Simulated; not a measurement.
# The series with 57 electrons, Au²²⁺ to Fl⁵⁷⁺

One table from this session's results is given with a row withheld; the runs are named, their logs left out.

Program: a radial shooting solver on a logarithmic mesh, Libxc functionals. Level of theory: Dirac Kohn-Sham, PBE, spin-unpolarised, spherical densities, finite nucleus; open shells are shared between the two j in proportion to 2j + 1. These are calculated values, not measurements, unless marked.

## The atom as given

| Quantity | Value |
| --- | --- |
| electrons | 57 |
| ions | Au²²⁺, Po²⁷⁺, Ac³²⁺, Pu³⁷⁺, Es⁴²⁺, Rf⁴⁷⁺, Mt⁵²⁺, Fl⁵⁷⁺ |
| configuration | [Kr] 4d10 4f11 |

The outer shells:

[Kr] 4d10 4f11
```
[Kr] core
4d [↑↓][↑↓][↑↓][↑↓][↑↓]
4f [↑↓][↑↓][↑↓][↑↓][↑ ][↑ ][↑ ]
```

The first run:

Settings of this run:

```text
Z 79
configuration [Kr] 4d10 4f11
relativity Dirac
functional pbe,pbe
spin unpolarised
j_filling average
nucleus finite rms 5.4371 fm
c 137.035999084
```

Steps of the session up to this table: Au²²⁺; Po²⁷⁺; Ac³²⁺; Pu³⁷⁺; Es⁴²⁺; Rf⁴⁷⁺; Mt⁵²⁺; Fl⁵⁷⁺.

One table of the session follows, with a row left open; its other results are not shown here.

| ion | E (hartree) | ε(4p3/2) (eV) | ε(4d3/2) (eV) | ε(4d5/2) (eV) | ε(4f5/2) (eV) |
| --- | --- | --- | --- | --- | --- |
| Au²²⁺ | -18844.4335 | -1082.5 | -898.09 | -878.50 | -641.14 |
| Po²⁷⁺ | -21909.0886 | -1430.2 | -1221.0 | -1193.0 | -922.18 |
| Ac³²⁺ | -25269.5285 | -1825.4 | -1590.8 | -1552.0 | -1247.9 |
| Pu³⁷⁺ | -28947.4918 | -2268.1 | -2007.4 | -1954.9 | -1617.7 |
| Es⁴²⁺ | -32973.2513 | -2758.5 | -2471.3 | -2401.6 | -2031.4 |
| Rf⁴⁷⁺ | ? | ? | ? | ? | ? |
| Mt⁵²⁺ | -42215.8615 | -3884.9 | -3542.9 | -3426.3 | -2990.2 |
| Fl⁵⁷⁺ | -47540.0988 | -4522.2 | -4151.8 | -4004.3 | -3535.3 |

**Question.** Estimate the row for Rf⁴⁷⁺.

As computed: E (hartree): -37380.1776; ε(4p3/2) (eV): -3297.2; ε(4d3/2) (eV): -2982.9; ε(4d5/2) (eV): -2892.1; ε(4f5/2) (eV): -2489.0. In the column «E (hartree)» it lies between Mt⁵²⁺ (-42215.8615) and Es⁴²⁺ (-32973.2513).

The configuration is held, so it need not be the ground state of every ion.

Cost: 8 timed runs behind this took 0.15 to 0.16 s of wall time each (median 0.16 s), on one thread (processor not recorded).
